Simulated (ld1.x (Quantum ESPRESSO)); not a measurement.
# An ultrasoft potential for lanthanum, from input to tests

Aim: build the potential from the settings below, then test how well it stands in for the atom: other configurations, scattering, ghost states and the plane-wave cutoff that it needs.

Program: ld1.x (Quantum ESPRESSO) 7.5. Reference atom: PBE, scalar-relativistic, spherical and spin-unpolarised. All values are calculated.

**1. Settings**

Typed settings, in words:

```
element                 : lanthanum (La, Z = 57)
type                    : ultrasoft
frozen core             : [Kr] 4d10
valence charge          : 11
reference configuration : 4f0 5s2 5p6 5d1 6s2 6p0
partial waves           : 5s (bound): rcut 2.00, rcutus 2.10 bohr; 6s (bound): rcut 2.00, rcutus 2.10 bohr; 5p (bound): rcut 2.45, rcutus 2.85 bohr; 6p (bound, empty): rcut 2.45, rcutus 2.85 bohr; 5d (bound): rcut 1.75, rcutus 2.35 bohr; 5d channel at 0.3 Ry: rcut 1.75, rcutus 2.35 bohr; 4f (bound, empty): rcut 1.25, rcutus 1.60 bohr; 4f channel at 0.05 Ry: rcut 1.25, rcutus 1.60 bohr
local potential         : all-electron potential smoothed inside 2.35 bohr (lloc = -1)
core correction         : not asked for
augmentation charge     : PSQ, inside the norm-conserving radii
```

An earlier all-electron run gives the scale for the radii.

All-electron outer shells of the reference configuration (PBE, scalar-relativistic, ld1.x):

```
shell  level (eV)  outermost node (bohr)  outermost maximum (bohr)
   4p     -200.00                   0.34                      0.63
   4d     -103.85                   0.32                      0.68
   5s      -38.92                   0.77                      1.41
   5p      -22.40                   0.83                      1.58
   4f       -4.35                      –                      0.75
   6s       -3.68                   1.86                      3.84
   5d       -3.09                   0.95                      2.21
   6p       -1.35                   2.21                      4.93
```

**2. Generating the potential**

Contents of La.in:

```
 &input
   title='La', zed=57., rel=1, dft='PBE', iswitch=3,
   config='[Xe] 4f0 5d1 6s2 6p0',
   nld=4, rlderiv=3.10, eminld=-5.0, emaxld=5.0, deld=0.02
 /
 &inputp
   pseudotype=3, tm=.true., lloc=-1, rcloc=2.35,
   nlcc=.false.,
   which_augfun='PSQ', rmatch_augfun_nc=.true.,
   file_pseudopw='La.UPF', file_wfcaegen='ae.wfc', file_wfcncgen='nc.wfc', file_beta='beta', file_chi='chi', file_wfcusgen='us.wfc'
 /
8
5S  1  0   2.00   0.00  2.00  2.10  0.0
6S  2  0   2.00   0.00  2.00  2.10  0.0
5P  2  1   6.00   0.00  2.45  2.85  0.0
6P  3  1   0.00   0.00  2.45  2.85  0.0
5D  3  2   1.00   0.00  1.75  2.35  0.0
5D  3  2   0.00   0.30  1.75  2.35  0.0
4F  4  3   0.00   0.00  1.25  1.60  0.0
4F  4  3   0.00   0.05  1.25  1.60  0.0
 &test
   configts(1)='4f0 5s2 5p6 5d1 6s2 6p0'
 /
```

The run is started by

```bash
$ ld1.x < La.in > La.out
```

What the program wrote to La.out (without the banner and most projector matrices):

```text
     Program LD1 v.7.5
     --------------------------- All-electron run ----------------------------

     La
     scalar relativistic calculation

     atomic number is 57.00
     dft =PBE   lsd =0 sic =0 latt =0  beta=0.20 tr2=1.0E-14
     Exchange-correlation= PBE
                           (   1   4   3   4   0   0   0)
     mesh =1253 r(mesh) = 100.17801 a.u. xmin = -7.00 dx = 0.01250
     1 Ry =  13.60569312 eV, c = 137.03599908

     n l     nl                  e(Ry)          e(Ha)          e(eV)
     1 0     1S 1( 2.00)     -2848.2624     -1424.1312    -38752.5841
     2 0     2S 1( 2.00)      -453.4136      -226.7068     -6169.0067
     2 1     2P 1( 6.00)      -406.3601      -203.1801     -5528.8112
     3 0     3S 1( 2.00)       -96.9800       -48.4900     -1319.4804
     3 1     3P 1( 6.00)       -81.9569       -40.9784     -1115.0800
     4 0     4S 1( 2.00)       -19.5843        -9.7922      -266.4581
     4 1     4P 1( 6.00)       -14.6996        -7.3498      -199.9978
     3 2     3D 1(10.00)       -60.3798       -30.1899      -821.5086
     5 0     5S 1( 2.00)        -2.8608        -1.4304       -38.9238
     5 1     5P 1( 6.00)        -1.6464        -0.8232       -22.4001
     4 2     4D 1(10.00)        -7.6327        -3.8164      -103.8486
     4 3     4F 1( 0.00)        -0.3194        -0.1597        -4.3451
     5 2     5D 1( 1.00)        -0.2271        -0.1136        -3.0902
     6 0     6S 1( 2.00)        -0.2704        -0.1352        -3.6794
     6 1     6P 1( 0.00)        -0.0994        -0.0497        -1.3518

     final scf error:  7.1E-15 reached in  24 iterations

     Etot =  -16986.577802 Ry,   -8493.288901 Ha, -231114.164786 eV

     Ekin =   17968.644727 Ry,    8984.322364 Ha,  244475.865997 eV
     Encl =  -41108.807198 Ry,  -20554.403599 Ha, -559313.815392 eV
     Eh   =    6559.768131 Ry,    3279.884065 Ha,   89250.192146 eV
     Exc  =    -406.183462 Ry,    -203.091731 Ha,   -5526.407536 eV

     normalization and overlap integrals

     s(1S/1S) =  1.000000  <r> =   0.0251  <r2> =    0.0009  r(max) =   0.0161
     s(2S/2S) =  1.000000  <r> =   0.1074  <r2> =    0.0136  r(max) =   0.0914
     s(2P/2P) =  1.000000  <r> =   0.0942  <r2> =    0.0108  r(max) =   0.0729
     s(3S/3S) =  1.000000  <r> =   0.2852  <r2> =    0.0929  r(max) =   0.2610
     s(3P/3P) =  1.000000  <r> =   0.2832  <r2> =    0.0930  r(max) =   0.2546
     s(4S/4S) =  1.000000  <r> =   0.6542  <r2> =    0.4827  r(max) =   0.6108
     s(4P/4P) =  1.000000  <r> =   0.6931  <r2> =    0.5459  r(max) =   0.6341
     s(3D/3D) =  1.000000  <r> =   0.2600  <r2> =    0.0797  r(max) =   0.2111
     s(5S/5S) =  1.000000  <r> =   1.5570  <r2> =    2.7222  r(max) =   1.4112
     s(5P/5P) =  1.000000  <r> =   1.8039  <r2> =    3.6867  r(max) =   1.5792
     s(4D/4D) =  1.000000  <r> =   0.7675  <r2> =    0.6831  r(max) =   0.6750
     s(4F/4F) =  1.000000  <r> =   1.1808  <r2> =    1.8762  r(max) =   0.7460
     s(5D/5D) =  1.000000  <r> =   3.0007  <r2> =   10.8668  r(max) =   2.2132
     s(6S/6S) =  1.000000  <r> =   4.4227  <r2> =   22.1303  r(max) =   3.8361
     s(6P/6P) =  1.000000  <r> =   5.9851  <r2> =   41.0268  r(max) =   4.9256

     ------------------------ End of All-electron run ------------------------

     --------------------- Generating US pseudopotential ---------------------

      Generating local potential from pseudized AE potential:
      Matching radius rcloc =   2.3500

      Local pseudo, rcloc= 2.356 Estimated cut-off energy=     4.52 Ry
      Wfc-us  5S rcutus= 2.079  Estimated cut-off energy=    12.15 Ry
      Wfc-us  6S rcutus= 2.079  Estimated cut-off energy=    22.19 Ry
      Wfc-us  5P rcutus= 2.878  Estimated cut-off energy=    10.38 Ry
      Wfc-us  6P rcutus= 2.878  Estimated cut-off energy=    19.19 Ry
      Wfc-us  5D rcutus= 2.356  Estimated cut-off energy=    20.11 Ry
      Wfc-us  5D rcutus= 2.356  Estimated cut-off energy=    21.24 Ry
      Wfc-us  4F rcutus= 1.619  Estimated cut-off energy=    60.25 Ry
      Wfc-us  4F rcutus= 1.619  Estimated cut-off energy=    63.89 Ry

     Q pseudized with Bessel functions
     Expected ecutrho=     357.3801 due to l1=  3   l2=  3

     ------------------- End of pseudopotential generation -------------------

     [... the all-electron block is printed once more ...]


     Computing logarithmic derivative in   3.08243
     Computing logarithmic derivative in   3.08243
     Computing the partial wave expansion
     R is outside the sphere for l=    0 j= 0.00
     R is outside the sphere for l=    0 j= 0.00
     R is outside the sphere for l=    1 j= 0.00
     R is outside the sphere for l=    1 j= 0.00
     R is outside the sphere for l=    2 j= 0.00
     R is outside the sphere for l=    2 j= 0.00
     R is outside the sphere for l=    3 j= 0.00
     R is outside the sphere for l=    3 j= 0.00

     ---------------------- Testing the pseudopotential ----------------------

     La
     scalar relativistic calculation

     atomic number is 57.00   valence charge is 11.00
     dft =PBE   lsd =0 sic =0 latt =0  beta=0.20 tr2=1.0E-14
     mesh =1253 r(mesh) = 100.17801 xmin = -7.00 dx = 0.01250

     n l     nl             e AE (Ry)        e PS (Ry)    De AE-PS (Ry)
     4 3     4F   1( 0.00)       -0.31936       -0.31931       -0.00005
     1 0     5S   1( 2.00)       -2.86085       -2.86081       -0.00003
     2 1     5P   1( 6.00)       -1.64638       -1.64634       -0.00003
     3 2     5D   1( 1.00)       -0.22713       -0.22711       -0.00001
     2 0     6S   1( 2.00)       -0.27043       -0.27042       -0.00001
     3 1     6P   1( 0.00)       -0.09935       -0.09935       -0.00000

     eps = 3.3E-15  iter =  4

     Etot =  -16986.577802 Ry,   -8493.288901 Ha, -231114.164786 eV
     Etotps =   -64.894233 Ry,     -32.447117 Ha,    -882.931026 eV

     Ekin =      16.753924 Ry,       8.376962 Ha,     227.948748 eV
     Encl =    -131.752822 Ry,     -65.876411 Ha,   -1792.588469 eV
     Ehrt =      50.994489 Ry,      25.497245 Ha,     693.815369 eV
     Ecxc =      -8.239787 Ry,      -4.119894 Ha,    -112.108014 eV
     Epseu=       7.349963 Ry,       3.674981 Ha,     100.001340 eV

     ---------------------- End of pseudopotential test ----------------------
```

It took 2.4 s on 1 thread of Neoverse-V1, shared host. This counts the later configuration tests of the new file too.

All-electron and pseudo partial waves u(r) = r·R(r), from the program's wave files:

```csv
r (bohr),6s AE,6s PS
0.143,-0.0432,-0.0972
0.285,-0.0517,-0.1869
0.428,0.1301,-0.2643
0.570,0.1484,-0.3235
0.713,0.0380,-0.3618
0.855,-0.0975,-0.3774
0.998,-0.2008,-0.3706
1.140,-0.2526,-0.3431
1.283,-0.2563,-0.2973
1.425,-0.2224,-0.2373
1.568,-0.1625,-0.1658
1.710,-0.0878,-0.0877
1.853,-0.0058,-0.0055
1.995,0.0762,0.0762
2.138,0.1550,0.1550
2.280,0.2270,0.2270
2.423,0.2919,0.2919
2.565,0.3482,0.3482
2.708,0.3965,0.3965
2.850,0.4366,0.4366
2.992,0.4694,0.4694
3.135,0.4956,0.4956
3.278,0.5155,0.5155
3.420,0.5299,0.5299
3.563,0.5394,0.5394
3.705,0.5444,0.5444
```

(Part 1 of 2 ends here.)
